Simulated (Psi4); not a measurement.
# Si2H4ClF (SMILES F[SiH]([SiH3])Cl) at PBE/def2-SVP

Aim: the vertical singlet–triplet gap of Si2H4ClF at PBE/def2-SVP, from 2 runs. 

The results are computed with Psi4 1.11.

**1. The molecule**

Si2H4ClF has 8 atoms, charge 0, and is taken as a singlet. SMILES: `F[SiH]([SiH3])Cl`. Geometry: relaxed at PBE0-D4/def2-TZVP.

Bond lengths: F1–Si2 1.597 Å, Si2–Si3 2.339 Å, Si2–Cl4 2.049 Å, Si2–H5 1.481 Å, Si3–H6 1.487 Å, Si3–H7 1.486 Å, Si3–H8 1.485 Å. Some angles: F1–Si2–Si3 109.8°, F1–Si2–Cl4 107.9°, Si3–Si2–Cl4 109.0°, F1–Si2–H5 107.2°, Si3–Si2–H5 115.4°, Cl4–Si2–H5 107.3°, Si2–Si3–H6 110.0°, Si2–Si3–H7 108.3°, Si2–Si3–H8 109.2°, H6–Si3–H7 109.5°.

**2. The energy at PBE/def2-SVP**

The input, run.py:

```python
import psi4

psi4.set_memory('2200 MB')
psi4.set_num_threads(1)
psi4.core.set_output_file('psi4.out', False)

geom = psi4.geometry("""
F     -2.51144602     3.39545990     0.30462385
Si    -0.72357613     1.53596939    -1.26177013
Si     1.01856238    -1.49855282     1.43864850
Cl    -2.89902885    -0.24585337    -3.92288246
H      1.12741061     3.12825263    -2.63106568
H      2.56190171    -0.24774309     3.42475066
H      2.65223062    -3.20081811    -0.08390384
H     -1.05182156    -2.97461789     2.62596342
units bohr
symmetry c1
no_reorient
no_com
""")

psi4.set_options({
    'basis': 'def2-SVP',
    'puream': True,
    'e_convergence': 1e-09,
    'd_convergence': 1e-08,
    'scf_type': 'pk',
    'dft_radial_points': 99,
    'dft_spherical_points': 590,
})

energy_value = psi4.energy('PBE')
print('E =', round(energy_value, 9))
```

Launch:

```
$ python run.py
```

psi4.out (excerpt; [...] marks lines left out):

```text
[...]
  Running in c1 symmetry.
[...]
  Nuclear repulsion =  276.204993575526203
[...]
  Multiplicity = 1
[...]
  Nalpha       = 29
  Nbeta        = 29
[...]
    Number of basis functions: 88
[...]
   @RKS iter   1: -1140.42971485719613   -2.05390e-01   4.99137e-03 ADIIS/DIIS
[...]
   @RKS iter  11: -1140.52614721859686   -9.32232e-12   6.89820e-09 DIIS
[...]
    Orbital Energies [Eh]
    ---------------------
    Doubly Occupied:
       1A   -100.641532     2A    -65.471052     3A    -65.405560
       4A    -24.262459     5A     -9.178738     6A     -7.006781
       7A     -7.000076     8A     -6.999469     9A     -5.121136
      10A     -5.065386    11A     -3.538164    12A     -3.535911
      13A     -3.532709    14A     -3.479479    15A     -3.479140
      16A     -3.479071    17A     -1.072818    18A     -0.760340
      19A     -0.524339    20A     -0.477635    21A     -0.408664
      22A     -0.399764    23A     -0.387066    24A     -0.336934
      25A     -0.327678    26A     -0.322222    27A     -0.309001
      28A     -0.295281    29A     -0.259231
[...]
  @RKS Final Energy: -1140.52614721859686
   => Energetics <=
    Nuclear Repulsion Energy =            276.2049935755262027
    One-Electron Energy =               -2129.5690029055986088
    Two-Electron Energy =                 794.3107064312218881
    DFT Exchange-Correlation Energy =     -81.4728443197464856
    Empirical Dispersion Energy =           0.0000000000000000
    VV10 Nonlocal Energy =                  0.0000000000000000
    Total Energy =                      -1140.5261472185968614
[...]
 Multipole Moments:
 ------------------------------------------------------------------------------------
     Multipole            Electronic (a.u.)      Nuclear  (a.u.)        Total (a.u.)
 ------------------------------------------------------------------------------------
 L = 1.  Multiply by 2.5417464519 to convert [e a0] to [Debye]
 Dipole X            :         62.9640705          -62.4669758            0.4970948
 Dipole Y            :        -23.7746430           23.6085373           -0.1661057
 Dipole Z            :         58.2812090          -58.1353454            0.1458636
 Magnitude           :                                                    0.5440317
[...]
```

The script printed:

```text
E = -1140.526147219
```

Run time: 14 s. Hardware: 1 thread of Intel Xeon Platinum 8488C (Sapphire Rapids), shared host; peak memory 1.1 GiB.

**3. The triplet: energy and gradient at UPBE/def2-SVP**

The input, job.json:

```json
{
 "schema_name": "qcschema_input",
 "schema_version": 1,
 "molecule": {
  "schema_name": "qcschema_molecule",
  "schema_version": 2,
  "symbols": ["F", "Si", "Si", "Cl", "H", "H", "H", "H"],
  "geometry": [-2.51144602, 3.3954599, 0.30462385, -0.72357613, 1.53596939, -1.26177013, 1.01856238, -1.49855282, 1.4386485, -2.89902885, -0.24585337, -3.92288246, 1.12741061, 3.12825263, -2.63106568, 2.56190171, -0.24774309, 3.42475066, 2.65223062, -3.20081811, -0.08390384, -1.05182156, -2.97461789, 2.62596342],
  "molecular_charge": 0,
  "molecular_multiplicity": 3,
  "fix_symmetry": "c1"
 },
 "driver": "gradient",
 "model": {
  "method": "pbe",
  "basis": "def2-SVP"
 },
 "keywords": {
  "reference": "uks",
  "puream": true,
  "e_convergence": 1e-09,
  "d_convergence": 1e-08,
  "scf_type": "pk",
  "dft_radial_points": 99,
  "dft_spherical_points": 590,
  "maxiter": 100,
  "scf_properties": ["MAYER_INDICES", "DIPOLE", "WIBERG_LOWDIN_INDICES"]
 }
}
```

Launch:

```
$ psi4 --qcschema job.json -n 1 --memory 2200MB
```

stdout (excerpt; [...] marks lines left out):

```text
[...]
  Running in c1 symmetry.
[...]
  Nuclear repulsion =  276.204993575526203
[...]
  Multiplicity = 3
[...]
  Nalpha       = 30
  Nbeta        = 28
[...]
    Number of basis functions: 88
[...]
   @UKS iter   1: -1140.09465206572349    1.29672e-01   6.09463e-03 DIIS/ADIIS
[...]
   @UKS iter  17: -1140.32050456411616   -6.82121e-13   4.57862e-09 DIIS
[...]
   @S^2 Observed:                2.002163458E+00
[...]
  @UKS Final Energy: -1140.32050456411616
   => Energetics <=
    Nuclear Repulsion Energy =            276.2049935755262027
    One-Electron Energy =               -2128.5633200426555049
    Two-Electron Energy =                 793.4545021802052815
    DFT Exchange-Correlation Energy =     -81.4166802771921567
    Empirical Dispersion Energy =           0.0000000000000000
    VV10 Nonlocal Energy =                  0.0000000000000000
    Total Energy =                      -1140.3205045641161632
  UHF NO Occupations:
  HONO-2 :   28  A 1.9994724
  HONO-1 :   29  A 1.0000000
[...]
 Multipole Moments:
 ------------------------------------------------------------------------------------
     Multipole            Electronic (a.u.)      Nuclear  (a.u.)        Total (a.u.)
 ------------------------------------------------------------------------------------
 L = 1.  Multiply by 2.5417464519 to convert [e a0] to [Debye]
 Dipole X            :         -6.1395522            6.5030866            0.3635345
 Dipole Y            :          3.4662365           -3.6919599           -0.2257234
 Dipole Z            :         -4.6028981            4.5109509           -0.0919472
 Magnitude           :                                                    0.4376787
[...]
  -Total Gradient:
     Atom            X                  Y                   Z
    ------   -----------------  -----------------  -----------------
       1        0.027888439577    -0.024263370527    -0.014789553019
       2       -0.028580612518     0.018773455670     0.015093894233
       3        0.005330398782    -0.007577328055    -0.006246113731
       4        0.016929649754     0.007453341101     0.006728457411
       5       -0.009586787163    -0.010361190246    -0.002838825236
       6       -0.009279164621    -0.005423569601    -0.003293797792
       7       -0.010747353239     0.013959693651     0.004907199851
       8        0.008013391789     0.007441277738     0.000408352700
[...]
```

The result, in JSON:

```text
{
 "driver": "gradient",
 "model": {
  "method": "pbe",
  "basis": "def2-SVP"
 },
 "success": true,
 "return_result": [0.02788843957705356, -0.02426337052660285, -0.014789553019012663, -0.02858061251793255, 0.01877345567005103, 0.015093894233039286, 0.005330398782094126, -0.007577328055482911, -0.006246113730703939, 0.01692964975417713, 0.007453341100936373, 0.0067284574108527895, -0.009586787162582489, -0.010361190245986612, -0.002838825235997655, -0.009279164621155495, -0.005423569601443176, -0.003293797791757827, -0.010747353239056387, 0.01395969365091608, 0.004907199851491156, 0.008013391788615626, 0.007441277737577717, 0.0004083527001145504],
 "properties": {
  "calcinfo_nbasis": 88,
  "calcinfo_nmo": 88,
  "calcinfo_nalpha": 30,
  "calcinfo_nbeta": 28,
  "calcinfo_natom": 8,
  "nuclear_repulsion_energy": 276.2049935755262,
  "return_energy": -1140.3205045641162,
  "return_gradient": [0.02788843957705356, -0.02426337052660285, -0.014789553019012663, -0.02858061251793255, 0.01877345567005103, 0.015093894233039286, 0.005330398782094126, -0.007577328055482911, -0.006246113730703939, 0.01692964975417713, 0.007453341100936373, 0.0067284574108527895, -0.009586787162582489, -0.010361190245986612, -0.002838825235997655, -0.009279164621155495, -0.005423569601443176, -0.003293797791757827, -0.010747353239056387, 0.01395969365091608, 0.004907199851491156, 0.008013391788615626, 0.007441277737577717, 0.0004083527001145504],
  "scf_one_electron_energy": -2128.5633200426555,
  "scf_two_electron_energy": 793.4545021802053,
  "scf_xc_energy": -81.41668027719216,
  "scf_dipole_moment": [0.3635344784957377, -0.22572344344804574, -0.0919471927344091],
  "scf_total_energy": -1140.3205045641162,
  "scf_total_gradient": [0.02788843957705356, -0.02426337052660285, -0.014789553019012663, -0.02858061251793255, 0.01877345567005103, 0.015093894233039286, 0.005330398782094126, -0.007577328055482911, -0.006246113730703939, 0.01692964975417713, 0.007453341100936373, 0.0067284574108527895, -0.009586787162582489, -0.010361190245986612, -0.002838825235997655, -0.009279164621155495, -0.005423569601443176, -0.003293797791757827, -0.010747353239056387, 0.01395969365091608, 0.004907199851491156, 0.008013391788615626, 0.007441277737577717, 0.0004083527001145504],
  "scf_iterations": 17
 }
}
```

It took 32 s on 1 thread of Intel Xeon Platinum 8488C (Sapphire Rapids), shared host; peak memory 1.1 GiB.

**4. Outcome**

At PBE/def2-SVP:

| quantity | value |
| --- | --- |
| singlet: total energy | -1140.52615 Eh |
| singlet: dipole moment | 1.38 D |
| singlet: HOMO energy | -7.05 eV |
| singlet: LUMO energy | -1.11 eV |
| singlet: HOMO–LUMO gap | 5.94 eV |
| triplet: total energy | -1140.32050 Eh |
| triplet: dipole moment | 1.11 D |
| triplet: HOMO energy (highest over α and β) | -1.73 eV |
| triplet: ⟨S²⟩ | 2.002 |
| triplet: largest force on an atom | 2.047 eV/Å |
| vertical energy of the triplet above the singlet | 5.596 eV |

In words: At this shape the triplet lies 5.60 eV (540 kJ/mol) above the singlet.
